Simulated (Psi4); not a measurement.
# wB97X/6-31G(d) (spherical functions) run of BSiH4O2F (SMILES OB(F)O[SiH3])

Aim: the energy change on altering one bond length of BSiH4O2F at wB97X/6-31G* (spherical functions), from 2 runs. 

The results are computed with Psi4 1.11.

### 1 Starting point

The species is BSiH4O2F (9 atoms), meant as a singlet with charge 0. As SMILES, `OB(F)O[SiH3]`. The coordinates come from a PBE0-D4/def2-TZVP relaxation. This is one conformer, not always the lowest.

Bond lengths: O1–B2 1.359 Å, B2–F3 1.334 Å, B2–O4 1.348 Å, O4–Si5 1.655 Å, O1–H6 0.960 Å, Si5–H7 1.480 Å, Si5–H8 1.484 Å, Si5–H9 1.484 Å. Some angles: O1–B2–F3 120.0°, O1–B2–O4 121.1°, F3–B2–O4 118.9°, B2–O4–Si5 131.9°, B2–O1–H6 113.4°, O4–Si5–H7 106.4°, O4–Si5–H8 110.2°, O4–Si5–H9 110.2°, H7–Si5–H8 110.1°, H7–Si5–H9 110.1°.

### 2 Energy and forces at wB97X/6-31G(d) (spherical functions)

Contents of bfh4o2si.in:

```
memory 2200 MB

molecule {
  O
  B 1 r2
  F 2 r3 1 a3
  O 2 r4 3 a4 1 d4
  Si 4 r5 2 a5 3 d5
  H 1 r6 2 a6 3 d6
  H 5 r7 4 a7 2 d7
  H 5 r8 7 a8 4 d8
  H 5 r9 7 a9 8 d9

  r2 = 1.359197
  r3 = 1.334449
  a3 = 120.04275
  r4 = 1.34756
  a4 = 118.87028
  d4 = 179.99096
  r5 = 1.654927
  a5 = 131.9216
  d5 = 179.99385
  r6 = 0.95988
  a6 = 113.38885
  d6 = -0.01857
  r7 = 1.480479
  a7 = 106.41385
  d7 = -179.93199
  r8 = 1.483561
  a8 = 110.07506
  d8 = 119.35462
  r9 = 1.483596
  a9 = 110.07877
  d9 = 121.28219
  symmetry c1
}

set {
  basis                6-31G*
  reference            rks
  puream               true
  e_convergence        1e-09
  d_convergence        1e-08
  scf_type             pk
  dft_radial_points    99
  dft_spherical_points 590
}

E, wfn = gradient("wb97x", return_wfn=True)
oeprop(wfn, "MAYER_INDICES", "DIPOLE", "LOWDIN_CHARGES", title="WB97X")
```

The run is started by

```console
$ psi4 bfh4o2si.in bfh4o2si.out -n 1
```

bfh4o2si.out:

```text
[...]
  Running in c1 symmetry.
[...]
  Nuclear repulsion =  222.106215647762497
[...]
  Multiplicity = 1
[...]
  Nalpha       = 24
  Nbeta        = 24
[...]
    Number of basis functions: 82
[...]
   @RKS iter   1:  -566.93118082038131   -7.89930e-01   9.08596e-03 DIIS/ADIIS
[...]
   @RKS iter  11:  -567.13602378287919   -1.15961e-11   9.83922e-09 DIIS
[...]
    Orbital Energies [Eh]
    ---------------------
    Doubly Occupied:
       1A    -66.144350     2A    -24.744549     3A    -19.234106
       4A    -19.218362     5A     -6.932321     6A     -5.404354
       7A     -3.761760     8A     -3.758659     9A     -3.758635
      10A     -1.322026    11A     -1.168512    12A     -1.134581
      13A     -0.717948    14A     -0.679716    15A     -0.637716
      16A     -0.589360    17A     -0.572747    18A     -0.532953
      19A     -0.504120    20A     -0.496297    21A     -0.475265
      22A     -0.459209    23A     -0.428731    24A     -0.420792
[...]
  @RKS Final Energy:  -567.13602378287919
   => Energetics <=
    Nuclear Repulsion Energy =            222.1062156477624967
    One-Electron Energy =               -1225.6860967051379703
    Two-Electron Energy =                 475.9777510489403767
    DFT Exchange-Correlation Energy =     -39.5338937744441452
    Empirical Dispersion Energy =           0.0000000000000000
    VV10 Nonlocal Energy =                  0.0000000000000000
    Total Energy =                       -567.1360237828791924
[...]
  -Total Gradient:
     Atom            X                  Y                   Z
    ------   -----------------  -----------------  -----------------
       1       -0.000008572866    -0.004845927659     0.003886345298
       2        0.000018243469    -0.000099220243     0.000829740010
       3       -0.000006851227     0.005508901431    -0.002548536181
       4       -0.000008745965     0.003428589289    -0.005932654329
       5       -0.000003321929    -0.004918547145     0.002863636174
       6        0.000002490763     0.003490729287     0.000346482832
       7       -0.000001928834    -0.000830798736     0.000221062337
       8        0.000215289466    -0.000933494074     0.000178914311
       9       -0.000206631888    -0.000929710706     0.000168742255
[...]
 Multipole Moments:
 ------------------------------------------------------------------------------------
     Multipole            Electronic (a.u.)      Nuclear  (a.u.)        Total (a.u.)
 ------------------------------------------------------------------------------------
 L = 1.  Multiply by 2.5417464519 to convert [e a0] to [Debye]
 Dipole X            :          0.0002536            0.0000856            0.0003393
 Dipole Y            :         -7.7700855            7.6924660           -0.0776195
 Dipole Z            :          1.6029635           -2.1382136           -0.5352501
 Magnitude           :                                                    0.5408489
[...]
```

Wall time 23 s (1 thread of Intel Xeon Platinum 8488C (Sapphire Rapids), shared host); peak memory 1.3 GiB.

### 3 The distorted shape at the same level

Contents of job.json:

```json
{
  "schema_name": "qcschema_input",
  "schema_version": 1,
  "molecule": {
    "schema_name": "qcschema_molecule",
    "schema_version": 2,
    "symbols": ["O", "B", "F", "O", "Si", "H", "H", "H", "H"],
    "geometry": [-2.31353878, 1.34745221, 1.8998664, -0.01052955, 2.48204377, 1.82182071, 0.2126471, 4.92678246, 2.39856512, 2.07629501, 1.1777548, 1.1670306, 2.5020503, -1.81141398, 0.3521807, -3.65222077, 2.46843774, 2.39138416, 5.23780681, -2.11188044, -0.15029748, 0.29196269, -2.69777302, -3.11389071, 1.71592423, -3.50479756, 2.44372957],
    "molecular_charge": 0,
    "molecular_multiplicity": 1,
    "fix_symmetry": "c1",
    "fix_com": true,
    "fix_orientation": true
  },
  "driver": "gradient",
  "model": {
    "method": "wb97x",
    "basis": "6-31G*"
  },
  "keywords": {
    "puream": true,
    "e_convergence": 1e-09,
    "d_convergence": 1e-08,
    "scf_type": "pk",
    "dft_radial_points": 99,
    "dft_spherical_points": 590
  }
}
```

The run is started by

```console
$ psi4 --qcschema job.json -n 1 --memory 2200MB
```

stdout:

```text
[...]
  Running in c1 symmetry.
[...]
  Nuclear repulsion =  219.717760316611418
[...]
  Multiplicity = 1
[...]
  Nalpha       = 24
  Nbeta        = 24
[...]
    Number of basis functions: 82
[...]
   @RKS iter   1:  -566.85019978365392   -8.85598e-01   9.09748e-03 ADIIS/DIIS
[...]
   @RKS iter  11:  -567.05883310353738   -1.35287e-11   7.97683e-09 DIIS
[...]
    Orbital Energies [Eh]
    ---------------------
    Doubly Occupied:
       1A    -66.190653     2A    -24.751305     3A    -19.238823
       4A    -19.235374     5A     -6.941344     6A     -5.443209
       7A     -3.800726     8A     -3.798900     9A     -3.796949
      10A     -1.328642    11A     -1.175808    12A     -1.147083
      13A     -0.727021    14A     -0.684172    15A     -0.643333
      16A     -0.590492    17A     -0.578843    18A     -0.539527
      19A     -0.510231    20A     -0.503681    21A     -0.481298
      22A     -0.460526    23A     -0.440675    24A     -0.367364
[...]
  @RKS Final Energy:  -567.05883310353738
   => Energetics <=
    Nuclear Repulsion Energy =            219.7177603166114181
    One-Electron Energy =               -1220.2571947825877032
    Two-Electron Energy =                 472.9166129696952225
    DFT Exchange-Correlation Energy =     -39.4360116072563400
    Empirical Dispersion Energy =           0.0000000000000000
    VV10 Nonlocal Energy =                  0.0000000000000000
    Total Energy =                       -567.0588331035372676
[...]
 Multipole Moments:
 ------------------------------------------------------------------------------------
     Multipole            Electronic (a.u.)      Nuclear  (a.u.)        Total (a.u.)
 ------------------------------------------------------------------------------------
 L = 1.  Multiply by 2.5417464519 to convert [e a0] to [Debye]
 Dipole X            :        -38.8474510           38.5854032           -0.2620478
 Dipole Y            :        -45.7546914           45.7471081           -0.0075833
 Dipole Z            :        -61.2253157           61.7328210            0.5075053
 Magnitude           :                                                    0.5712164
[...]
  -Total Gradient:
     Atom            X                  Y                   Z
    ------   -----------------  -----------------  -----------------
       1       -0.001575005641     0.005373468297     0.000843272296
       2        0.009230837474    -0.003099750936    -0.000990878728
       3       -0.001142958326    -0.004257068133    -0.001266323609
       4       -0.007604546575     0.003947595787     0.004288652843
       5        0.030369015234     0.013233114927     0.046446788336
       6        0.001908116450    -0.002925906892    -0.000836287508
       7        0.002441975479     0.000665205721     0.003770751377
       8       -0.036214201637    -0.013759960184    -0.056016649813
       9        0.002455628806     0.000918772876     0.003634562572
[...]
```

Wall time 23 s (1 thread of Intel Xeon Platinum 8488C (Sapphire Rapids), shared host); peak memory 1.3 GiB.

### 4 What came out

Level: wB97X/6-31G* (spherical functions).

```
                                                          quantity          value
                                         first shape: total energy  -567.13602 Eh
                                        first shape: dipole moment         1.37 D
                                          first shape: HOMO energy      -11.45 eV
                                          first shape: LUMO energy        2.71 eV
                                        first shape: HOMO–LUMO gap       14.16 eV
                             first shape: largest force on an atom     0.352 eV/Å
                                     distorted shape: total energy  -567.05883 Eh
                                    distorted shape: dipole moment         1.45 D
                                      distorted shape: HOMO energy      -10.00 eV
                                      distorted shape: LUMO energy        1.27 eV
                                    distorted shape: HOMO–LUMO gap       11.27 eV
                         distorted shape: largest force on an atom     3.502 eV/Å
energy change with the Si5–H8 bond stretched from 1.484 to 2.225 Å       2.100 eV
```

What this shows: With the Si5–H8 bond stretched from 1.484 to 2.225 Å the energy rises by 2.10 eV (203 kJ/mol). The first shape isn't relaxed at this level, so the change isn't measured from a minimum. The largest force (first shape) is 0.35 eV/Å: the shape isn't a stationary point for this species at this level.
